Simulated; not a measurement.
# Mo2C3: a closer look at a trial structure

The task, for Mo2C3: see whether it has a gap, which orbitals make up the states near it and how charge is shared.

Program: an electronic-structure code. Level of theory: DFT PBE, scalar-relativistic, plane waves, PAW. These are calculated values, not measurements.

1 further run of the same task is left out (it didn't finish).

## 1. The system as given

Symmetry: Fd-3m, No. 227, cubic system. The conventional cell has a = 8.514 Å, b = 8.514 Å, c = 8.514 Å, α = 90.00°, β = 90.00°, γ = 90.00°. Around Mo (site symmetry -3m) lie 2 C at 1.84 Å. Around C (site symmetry -43m) lie 4 Mo at 1.84 Å. C (site symmetry -3m) has 6 C at 3.01 Å and 6 Mo at 3.01 Å as nearest neighbours.

Structure file:

```cif
data_structure
_symmetry_space_group_name_H-M 'P 1'
_symmetry_Int_Tables_number 1
_cell_length_a 6.0202
_cell_length_b 6.0202
_cell_length_c 6.0202
_cell_angle_alpha 60.000
_cell_angle_beta 60.000
_cell_angle_gamma 60.000
_cell_volume 154.28
loop_
_atom_site_label
_atom_site_type_symbol
_atom_site_fract_x
_atom_site_fract_y
_atom_site_fract_z
_atom_site_occupancy
Mo1 Mo 0.62500 0.62500 0.62500 1
Mo2 Mo 0.62500 0.62500 0.12500 1
Mo3 Mo 0.62500 0.12500 0.62500 1
Mo4 Mo 0.12500 0.62500 0.62500 1
C1 C 0.50000 0.50000 0.50000 1
C2 C 0.75000 0.75000 0.75000 1
C3 C 0.12500 0.12500 0.12500 1
C4 C 0.12500 0.12500 0.62500 1
C5 C 0.12500 0.62500 0.12500 1
C6 C 0.62500 0.12500 0.12500 1
```

It is the end of an earlier relaxation with the same method, from a generated guess; it needn't be the stable form of this composition. At a tolerance of 0.05 Å it has space group Fd-3m (No. 227); it has 15.43 Å³/atom, an uncorrected energy of +3.17 eV/atom over the elements.

## 2. Static run: bands, density of states and charges

Input file input.yaml:

```yaml
crystal:
  lattice:
    - [0.0, 4.2568932862, 4.2568932862]
    - [4.2568932862, 0.0, 4.2568932862]
    - [4.2568932862, 4.2568932862, 0.0]
  atoms:
    - { symbol: Mo, position: [0.625, 0.625, 0.625] }
    - { symbol: Mo, position: [0.625, 0.625, 0.125] }
    - { symbol: Mo, position: [0.625, 0.125, 0.625] }
    - { symbol: Mo, position: [0.125, 0.625, 0.625] }
    - { symbol: C, position: [0.5, 0.5, 0.5] }
    - { symbol: C, position: [0.75, 0.75, 0.75] }
    - { symbol: C, position: [0.125, 0.125, 0.125] }
    - { symbol: C, position: [0.125, 0.125, 0.625] }
    - { symbol: C, position: [0.125, 0.625, 0.125] }
    - { symbol: C, position: [0.625, 0.125, 0.125] }
basis:
  ecutwfc: 420
kpoints:
  mp_grid: { grid: [8, 8, 8] }
  band_path:
    path:
      - [[0.0, 0.0, 0.0], [0.5, 0.0, 0.5], [0.625, 0.25, 0.625]]
      - [[0.375, 0.375, 0.75], [0.0, 0.0, 0.0], [0.5, 0.5, 0.5], [0.5, 0.25, 0.75], [0.5, 0.0, 0.5]]
    npoints: 14
hamiltonian:
  xc: pbe
scf:
  occupations: { method: gaussian, width: 0.1 }
  n_extra_bands: 25
output:
  forces: true
  stress: true
  eigenvalues: true
  populations: true
  dos: { projected: true, de: 0.02, nscf_kmesh: { grid: [10, 10, 10] } }
  bader: true
  write_density: true
  write_potential: true
  elf: true
  volumetric_format: npy
```

The run is started by

```bash
> dft run input.yaml --threads 1 --pin off --max-ram 2560MiB --backend cpu --events-out ev --progress --plain --runs-dir out
```

Log:

```text
Warning: RAYON_NUM_THREADS=1 ignored (pool sized by the plan → 1); use --threads N
scf.n_extra_bands = 25 over 40 filled bands (N_el = 80.0): the run solves 65 bands
Engine: dft, aarch64-unknown-linux-gnu
Pseudopotentials: kind: paw
Pseudopotential: Mo, paw, valence charge 14, recommended cutoff 420 eV (normal), Mo.paw
Pseudopotential: C, paw, valence charge 4, recommended cutoff 420 eV (normal), C.paw
Functional definition: PBE
  parameter kappa = 0.804
  parameter beta = 0.06672455060314922
  exchange = pbe_x(kappa = kappa, mu = beta*pi^2/3)
  correlation = pbe_c(beta = beta)
Crystal: 10 atoms, lattice volume = 154.280 Å³
Basis set: ecut = 420 eV, 2975 PW (Γ), exchange–correlation on 90×90×90 points (8 copies of the dense FFT grid, shifted against one another)
Bands: 65, of which v1, the nominal top of the filled ones, is band 40 counted from 1 (39 counted from 0)
Symmetry: 48 space group operations
Space group: Fd-3m (ITA 227), of the structure as read, at distance tolerance 5.4e-5 Å
k-points: 29 of 512
Non-local potential: Mo, projectors of the file, l = 0: 3, l = 1: 2, l = 2: 2, l = 3: 1
Non-local potential: C, projectors of the file, l = 0: 2, l = 1: 2, l = 2: 1
PAW form: soft (Blöchl's): semilocal exchange-correlation on the pseudo side does not see the compensation charge
PAW one-centre angular grid: Mo, 590 points (default); XC on 64 Gauss nodes
PAW one-centre angular grid: C, 110 points (default); XC on 64 Gauss nodes
Initial density: superposition of atomic densities (neutral atoms: chi_scale 0, normalization atom), corrected by the library's trained network
Initial wavefunctions: pseudopotential atomic-orbital guess
Functional: x = pbe(κ = 0.804, μ = 0.2195149727645171), c = pbe(β = 0.06672455060314922)
SCF iter   1: F=—  HF=-21298.330610 eV  |F-HF|=—  |Δ(HF+E_count)|=         —  Δρ=2.16e-2  dr2=2.15e0  ethr=1.77e-3  ⟨swp⟩=5.3  Hψ=7322  notcnv=0  defer=98
preconditioner: auto → Kerker (q_TF=auto, 2.445 Å⁻¹)  [metal: Δε(μ)=0.016 eV  Ē_g=8.037 eV  σ=0.100 eV  W_gap=0.09  n_scr=26 (ndim 8)  ℏωp=20.7 eV  f_vac=0.000  D(μ)=9.78/eV (n_scr^D=112)]
SCF iter   2: F=—  HF=-21298.154766 eV  |F-HF|=—  |Δ(HF+E_count)|=   1.76e-1  Δρ=1.21e-2  dr2=7.63e-1  ethr=1.77e-3  ⟨swp⟩=1.0  Hψ=2175  notcnv=0  defer=112
SCF iter   3: F=—  HF=-21298.058527 eV  |F-HF|=—  |Δ(HF+E_count)|=   9.62e-2  Δρ=1.62e-3  dr2=1.14e-2  ethr=9.54e-4  ⟨swp⟩=2.0  Hψ=2102  notcnv=0  defer=135
SCF iter   4: F=—  HF=-21298.056068 eV  |F-HF|=—  |Δ(HF+E_count)|=   2.46e-3  Δρ=6.63e-4  dr2=7.66e-4  ethr=1.43e-5  ⟨swp⟩=2.0  Hψ=2510  notcnv=0  defer=395
SCF iter   5: F=—  HF=-21298.056011 eV  |F-HF|=—  |Δ(HF+E_count)|=   5.74e-5  Δρ=2.12e-4  dr2=8.12e-5  ethr=9.58e-7  ⟨swp⟩=2.4  Hψ=2019  notcnv=0  defer=395
SCF iter   6: F=—  HF=-21298.056185 eV  |F-HF|=—  |Δ(HF+E_count)|=   1.75e-4  Δρ=6.21e-5  dr2=6.33e-6  ethr=1.01e-7  ⟨swp⟩=2.0  Hψ=2117  notcnv=0  defer=395
SCF iter   7: F=—  HF=-21298.056186 eV  |F-HF|=—  |Δ(HF+E_count)|=   1.08e-7  Δρ=1.55e-5  dr2=6.67e-7  ethr=7.91e-9  ⟨swp⟩=2.0  Hψ=2050  notcnv=0  defer=395
SCF iter   8: F=-21298.056186 eV  HF=-21298.056186 eV  |F-HF|=1.96e-9  |Δ(HF+E_count)|=   3.23e-9  Δρ=3.01e-6  dr2=1.48e-8  ethr=1.25e-10  ⟨swp⟩=15.0  Hψ=11991  notcnv=0
SCF 1 converged in 8 iterations: F = -21298.056186 eV  dr2 = 1.48e-8
NSCF: frozen V_eff on 86 k-points
NSCF: frozen V_eff on 47 k-points
SCF converged after 8 iterations
Free energy (F): -21298.056186 eV
Harris-Foulkes:  -21298.056186 eV  (|F-HF|=1.96e-9)
Internal energy: -21298.009792 eV  (E = F + TS)
E sigma→0 (E₀):  -21298.032989 eV
Entropy (-TS):   -0.046393 eV (-4.639 meV/atom)
Fermi energy:    9.876156 eV
--- Per-component energies (eV) ---
  E_band       = -782.534148
  E_kinetic    = 2234.479967
  E_local      = -6630.425444  (includes V_loc(G=0)·N_el)
  E_nonlocal   = 747.792566
  E_hartree    = 2356.662791
  E_xc         = -998.212706
  E_vxc        = -1240.579242  (∫ρ·V_xc dr)
  E_paw        = -13393.951112  (= ΣΔE_a)
  E_vpaw       = -607.123117  (= ΣTr[D̂ρ^β])
  E_aug_tail   = 0.000149  (compensation charges beyond the density's cutoff)
  E_ewald      = -5614.356004
  E_smearing   = -0.046393  (= −TS)
  E_closure    = 0.000000  (closes the sum)
  Σ components = -21298.056186   (vs F -21298.056186, Δ=0.00e0)
--- Forces (eV/Å), atoms counted from 1 ---
  atom   1  Mo    -0.00000000     0.00000000    -0.00000000
  atom   2  Mo     0.00000000     0.00000000     0.00000000
  atom   3  Mo     0.00000000     0.00000000     0.00000000
  atom   4  Mo     0.00000000     0.00000000     0.00000000
  atom   5  C     -0.00000000     0.00000000    -0.00000000
  atom   6  C     -0.00000000    -0.00000000     0.00000000
  atom   7  C      0.00000000     0.00000000     0.00000000
  atom   8  C      0.00000000     0.00000000     0.00000000
  atom   9  C     -0.00000000     0.00000000     0.00000000
  atom  10  C      0.00000000    -0.00000000     0.00000000
  max |Σ_I F_I| component: 1.11e-16 eV/Å
--- Stress (GPa, compression-positive) ---
       -0.015733      -0.000000      -0.000000
       -0.000000      -0.015733      -0.000000
       -0.000000      -0.000000      -0.015733
  P = ⅓ Tr σ = -0.0157 GPa (-0.157 kbar)
--- Band table (eV; the first three rows and the last of 29) ---
  k-point 0: bands = ["-51.7320", "-51.6463", "-51.6463", "-51.6463", "-26.8885", "-26.1762", "-26.1762", "-26.1762", "-25.7242", "-25.7242", "-25.6243", "-25.6243", "-25.6243", "-25.5108", "-25.5108", "-25.5108", "-4.0877", "-0.4587", "1.3572", "1.5871", "1.5871", "1.5871", "2.2915", "2.2915", "2.2915", "6.9644", "6.9644", "6.9644", "7.1867", "7.1867", "7.2509", "8.3328", "8.3328", "8.5919", "8.5919", "8.5919", "9.2850", "9.2850", "9.2850", "9.4260", "9.4260", "9.4260", "9.9682", "10.3800", "10.3800", "10.3800", "10.4528", "10.4528", "10.9705", "10.9705", "10.9705", "12.0361", "12.0361", "12.0361", "12.0490", "12.0490", "12.0490", "15.3296", "15.3296", "15.3296", "19.0242", "19.0242", "19.5574", "19.7241", "19.7241"]
  k-point 1: bands = ["-51.7296", "-51.6487", "-51.6463", "-51.6463", "-26.8673", "-26.1882", "-26.1716", "-26.1716", "-25.7211", "-25.7211", "-25.6371", "-25.6253", "-25.6253", "-25.5182", "-25.5182", "-25.5108", "-3.9894", "-0.4038", "0.8761", "1.5019", "1.6024", "1.6024", "2.3550", "2.3550", "2.7296", "6.8524", "6.8600", "6.8600", "7.1736", "7.1736", "7.3704", "7.9485", "8.0045", "8.0045", "8.5346", "8.5346", "9.3242", "9.3242", "9.3250", "9.6203", "9.6203", "9.8265", "10.1798", "10.3475", "10.3475", "10.4328", "10.4651", "10.4651", "11.2068", "11.2304", "11.2304", "11.9079", "12.0153", "12.0153", "12.0536", "12.1164", "12.1164", "15.1812", "15.3643", "15.3643", "18.9850", "18.9850", "19.1514", "19.6193", "19.6193"]
  k-point 2: bands = ["-51.7231", "-51.6553", "-51.6463", "-51.6463", "-26.8103", "-26.2234", "-26.1603", "-26.1603", "-25.7118", "-25.7118", "-25.6673", "-25.6288", "-25.6288", "-25.5370", "-25.5370", "-25.5108", "-3.7194", "-0.2570", "0.1327", "1.2769", "1.6401", "1.6401", "2.5229", "2.5229", "3.3801", "6.5457", "6.5457", "6.6086", "7.0112", "7.1355", "7.1355", "7.5782", "7.5782", "7.8362", "8.4263", "8.4263", "9.2844", "9.2844", "9.3737", "9.8236", "9.8236", "9.9027", "10.2509", "10.2509", "10.3095", "10.7230", "10.7230", "10.9381", "11.5654", "11.6708", "11.6708", "11.9288", "11.9948", "11.9948", "12.0737", "12.3141", "12.3141", "14.9549", "15.4361", "15.4361", "18.0932", "18.8770", "18.8770", "19.3969", "19.3969"]
  k-point 28: bands = ["-51.6893", "-51.6893", "-51.6463", "-51.6463", "-26.5116", "-26.5116", "-26.1115", "-26.1115", "-25.7146", "-25.7146", "-25.6604", "-25.6604", "-25.5985", "-25.5985", "-25.5607", "-25.5607", "-2.1447", "-2.1447", "0.5138", "0.5138", "1.6102", "1.6102", "3.4697", "3.4697", "4.9252", "4.9252", "5.1257", "5.1257", "6.7521", "6.7521", "6.9924", "6.9924", "7.8004", "7.8004", "8.2134", "8.2134", "9.3058", "9.3058", "9.7835", "9.7835", "10.1027", "10.1027", "10.4763", "10.4763", "10.4899", "10.4899", "11.3747", "11.3747", "11.6370", "11.6370", "12.0164", "12.0164", "12.2161", "12.2161", "13.4430", "13.4430", "14.3337", "14.3337", "14.6900", "14.6900", "18.1456", "18.1456", "18.8621", "18.8621", "19.5161"]
--- Löwdin populations: 10 sites ---
  site symbol       q [e]
     0     Mo     13.3340
     1     Mo     13.3340
     2     Mo     13.3340
     3     Mo     13.3340
     4      C      4.4705
     5      C      4.4705
     6      C      4.3612
     7      C      4.3612
     8      C      4.3612
     9      C      4.3612
  spilling = 0.003478 (of n_electrons = 80.000000)
--- Bader charges: 10 sites ---
  site symbol  charge [e]  shift [e]
     0     Mo      1.1725     0.0036
     1     Mo      1.1725     0.0036
     2     Mo      1.1725     0.0036
     3     Mo      1.1726     0.0036
     4      C     -1.3529     0.0071
     5      C     -1.3530     0.0071
     6      C     -0.4961     0.0000
     7      C     -0.4961     0.0000
     8      C     -0.4961     0.0000
     9      C     -0.4961     0.0000
  estimated error of the sums over rays = 7.0e-4 e
```

Run time: 2.8 min. Hardware: 1 thread of Arm Neoverse V1, shared host; peak memory 0.72 GiB.

Site by site:

| atom | Löwdin electrons | Bader charge (e) | Bader volume (Å³) |
| --- | --- | --- | --- |
| Mo1 | 13.33 | +1.17 | 16.1 |
| Mo2 | 13.33 | +1.17 | 16.1 |
| Mo3 | 13.33 | +1.17 | 16.1 |
| Mo4 | 13.33 | +1.17 | 16.1 |
| C5 | 4.47 | -1.35 | 10.1 |
| C6 | 4.47 | -1.35 | 10.1 |
| C7 | 4.36 | -0.50 | 17.5 |
| C8 | 4.36 | -0.50 | 17.5 |
| C9 | 4.36 | -0.50 | 17.5 |
| C10 | 4.36 | -0.50 | 17.5 |

The Löwdin counts miss 0.28 of the 80 electrons, which the atomic orbitals do not span, so they are no charges.

bands.tsv at the labelled points (eV, zero at the Fermi level; the bands nearest the Fermi level):

```tsv
point	band 37	band 38	band 39	band 40	band 41	band 42	band 43	band 44
Γ	-0.59	-0.59	-0.59	-0.45	-0.45	-0.45	0.09	0.50
X	-0.69	-0.69	0.04	0.04	0.04	0.04	0.33	0.33
U	-0.65	-0.64	-0.19	-0.05	-0.01	0.12	0.42	0.66
K	-0.65	-0.64	-0.19	-0.05	-0.01	0.12	0.42	0.66
Γ	-0.59	-0.59	-0.59	-0.45	-0.45	-0.45	0.09	0.50
L	-0.69	-0.69	-0.37	-0.23	-0.13	-0.13	0.27	0.27
W	-0.57	-0.57	-0.09	-0.09	0.23	0.23	0.60	0.60
X	-0.69	-0.69	0.04	0.04	0.04	0.04	0.33	0.33
```

Counts of states by energy window (eV from the Fermi level), total and by projection:

```
from  to  total  Mo 5s  Mo 4d  C 2p
  -8  -7   1.44   0.02   0.71  0.66
  -7  -6   3.06   0.04   1.39  1.44
  -6  -5   1.48   0.00   0.77  0.54
  -5  -4   3.66   0.01   1.73  1.61
  -4  -3   5.04   0.41   1.74  2.61
  -3  -2   7.89   0.28   4.06  3.37
  -2  -1   6.13   0.07   3.16  2.59
  -1   0   7.36   0.10   4.37  2.47
   0   1  12.15   0.28   7.88  3.39
   1   2  10.29   0.15   4.16  5.74
   2   3   8.12   0.25   2.92  4.68
   3   4   2.72   0.25   1.14  1.19
   4   5   2.74   0.56   0.90  1.16
   5   6   3.91   1.02   1.29  1.46
```

Below -8 eV lie 44 or so more states.

Axes a, b and c in the maps are those of this run's conventional cell (a, b, c = 8.514, 8.514, 8.514 Å).

Density in a lattice plane of the grid's cell (edges 8.51 and 8.51 Å, at 0.125 of the third edge), which holds Mo and C.

Ten even steps from '0' (0.06 e/Å³) to '9' (6.47 e/Å³):
```
000000013431000000000100
000000038983000000002210
000000038983000000001220
000000013431000000000100
000000000000000000000000
013431000000000100000000
038983000000002210000000
038983000000001220000000
013431000000000100000000
000000000000000000000000
000000000100000000013431
000000002210000000038983
000000001220000000038983
000000000100000000013431
000000000000000000000000
000100000000013431000000
002210000000038983000000
001220000000038983000000
000100000000013431000000
000000000000000000000000
```
Columns run along the first of these edges and rows up along the second, over one cell in 24 and 20 even steps from the bottom left corner. Atoms in the plane (fractional): Mo at (0.12, 0.62), Mo at (0.62, 0.12), Mo at (0.38, 0.88), Mo at (0.88, 0.38), C at (0.12, 0.12), C at (0.62, 0.62), C at (0.38, 0.38), C at (0.88, 0.88).

ELF in the same plane.

Ten even steps from '0' (0.08) to '9' (0.86):
```
200011037763342001489997
510000167576111001698479
610011167576100001597489
410024336773011000279998
100113531100146641014664
037763342001489997200011
167576111001698479510000
167576100001597489610011
336773011000279998410024
531100146641014664100113
342001489997200011037763
111001698479510000167576
100001597489610011167576
011000279998410024336773
146641014664100113531100
489997200011037763342001
698479510000167576111001
597489610011167576100001
279998410024336773011000
014664100113531100146641
```
Columns run along the first of these edges and rows up along the second, over one cell in 24 and 20 even steps from the bottom left corner. Atoms in the plane (fractional): Mo at (0.12, 0.62), Mo at (0.62, 0.12), Mo at (0.38, 0.88), Mo at (0.88, 0.38), C at (0.12, 0.12), C at (0.62, 0.62), C at (0.38, 0.38), C at (0.88, 0.88).

Both are smooth fields of the valence electrons: close to the nuclei they are not physical.

Outside the cores ELF peaks at 0.88 in the shell around C, 0.7 Å from C; 0.78 beside C, off the lines to its neighbours, 0.7 Å from C.

## 3. A run with other settings

Input file input.yaml:

```yaml
crystal:
  lattice:
    - [0.0, 4.2568932862, 4.2568932862]
    - [4.2568932862, 0.0, 4.2568932862]
    - [4.2568932862, 4.2568932862, 0.0]
  atoms:
    - { symbol: Mo, position: [0.625, 0.625, 0.625] }
    - { symbol: Mo, position: [0.625, 0.625, 0.125] }
    - { symbol: Mo, position: [0.625, 0.125, 0.625] }
    - { symbol: Mo, position: [0.125, 0.625, 0.625] }
    - { symbol: C, position: [0.5, 0.5, 0.5] }
    - { symbol: C, position: [0.75, 0.75, 0.75] }
    - { symbol: C, position: [0.125, 0.125, 0.125] }
    - { symbol: C, position: [0.125, 0.125, 0.625] }
    - { symbol: C, position: [0.125, 0.625, 0.125] }
    - { symbol: C, position: [0.625, 0.125, 0.125] }
basis:
  ecutwfc: 30
kpoints:
  mp_grid: { grid: [8, 8, 8] }
hamiltonian:
  xc: pbe
scf:
  occupations: { method: gaussian, width: 0.1 }
  max_iter: 100
output:
  forces: true
  eigenvalues: true
  stress: true
```

The run is started by

```bash
> dft run input.yaml --threads 1 --pin off --max-ram 2560MiB --backend cpu --events-out ev --progress --plain --runs-dir out
```

Log, cut to the lines that bear on the results:

```text
Warning: basis.ecutwfc = 30 eV is below the records' recommended 420 eV, and the density's cutoff is lower with it unless basis.ecutrho_ratio is high enough to keep the records' density cutoff: compare with a run at a higher cutoff
Warning: RAYON_NUM_THREADS=1 ignored (pool sized by the plan → 1); use --threads N
[...]
[... 4 set-up lines as earlier in the session ...]
[...]
Crystal: 10 atoms, lattice volume = 154.280 Å³
Basis set: ecut = 30 eV, 59 PW (Γ), exchange–correlation on 24×24×24 points (8 copies of the dense FFT grid, shifted against one another)
Bands: 50, of which v1, the nominal top of the filled ones, is band 40 counted from 1 (39 counted from 0)
[... 2 set-up lines as earlier in the session ...]
k-points: 29 of 512
[...]
SCF iter  10: F=-18724.544086 eV  HF=-18724.544086 eV  |F-HF|=2.94e-8  |Δ(HF+E_count)|=   2.71e-7  Δρ=5.29e-6  dr2=5.07e-8  ethr=1.25e-10  ⟨swp⟩=3.7  Hψ=4749  notcnv=0
[...]
SCF converged after 10 iterations
Free energy (F): -18724.544086 eV
[...]
E sigma→0 (E₀):  -18724.536712 eV
Entropy (-TS):   -0.014750 eV (-1.475 meV/atom)
Fermi energy:    30.006541 eV
[...]
--- Forces (eV/Å), atoms counted from 1 ---
  atom   1  Mo     0.00000000    -0.00000000     0.00000000
  atom   2  Mo     0.00000000    -0.00000000     0.00000000
  atom   3  Mo     0.00000000    -0.00000000     0.00000000
  atom   4  Mo     0.00000000    -0.00000000    -0.00000000
  atom   5  C      0.00000000    -0.00000000    -0.00000000
  atom   6  C      0.00000000    -0.00000000     0.00000000
  atom   7  C     -0.00000000     0.00000000    -0.00000000
  atom   8  C     -0.00000000     0.00000000    -0.00000000
[...]
--- Stress (GPa, compression-positive) ---
    -1315.691002       0.000000       0.000000
       -0.000000   -1315.691002       0.000000
        0.000000      -0.000000   -1315.691002
  P = ⅓ Tr σ = -1315.6910 GPa (-13156.910 kbar)
--- Band table (eV; the first three rows and the last of 29) ---
[...]
```

Wall time 1.1 s (1 thread of Arm Neoverse V1, shared host); peak memory 0.25 GiB.

## 4. Can this result be trusted?

The run converged and reported no error, with warnings (cutoff below recommended). It gives a pressure of -1316 GPa, far from the sound run.

Look at the input: basis.ecutwfc is 30. The basis cutoff is far too low: the plane waves can't represent the orbitals near the cores. The potentials' recommended cutoff is 420 eV.

The way back: set basis.ecutwfc to 420.

| run | ending | energy change | pressure (GPa) | gap (eV) | force (eV/Å) | cycles | time |
| --- | --- | --- | --- | --- | --- | --- | --- |
| step 2 | converged | 0 | 0.0 | 0.00 | 0.00 | 8 | 2.8 min |
| altered | converged | +257.35 eV/atom | -1315.7 | 0.00 | 0.00 | 10 | 1.1 s |

Changing the cutoff moves the energy by +257.35 eV/atom, and the pressure goes from 0.0 to -1315.7 GPa. The lower cutoff gives the higher energy: the smaller basis describes the state less well. The log warns that the cutoff is under what these potentials recommend, so the shift is basis error.

## 5. Summary of results

| quantity | value |
| --- | --- |
| gap | none (metal) |
| states at the Fermi level | 5.66 per eV per cell |
| Bader charges | Mo +1.17, C -1.35 to -0.50 e |

What this shows: Bands cross the Fermi level: a metal at this level of theory. Of the projected weight within 0.25 eV of the Fermi level, the largest part is Mo 4d (70 %). Bader charges reach 1.4 e, so charge transfer in this metal is strong.
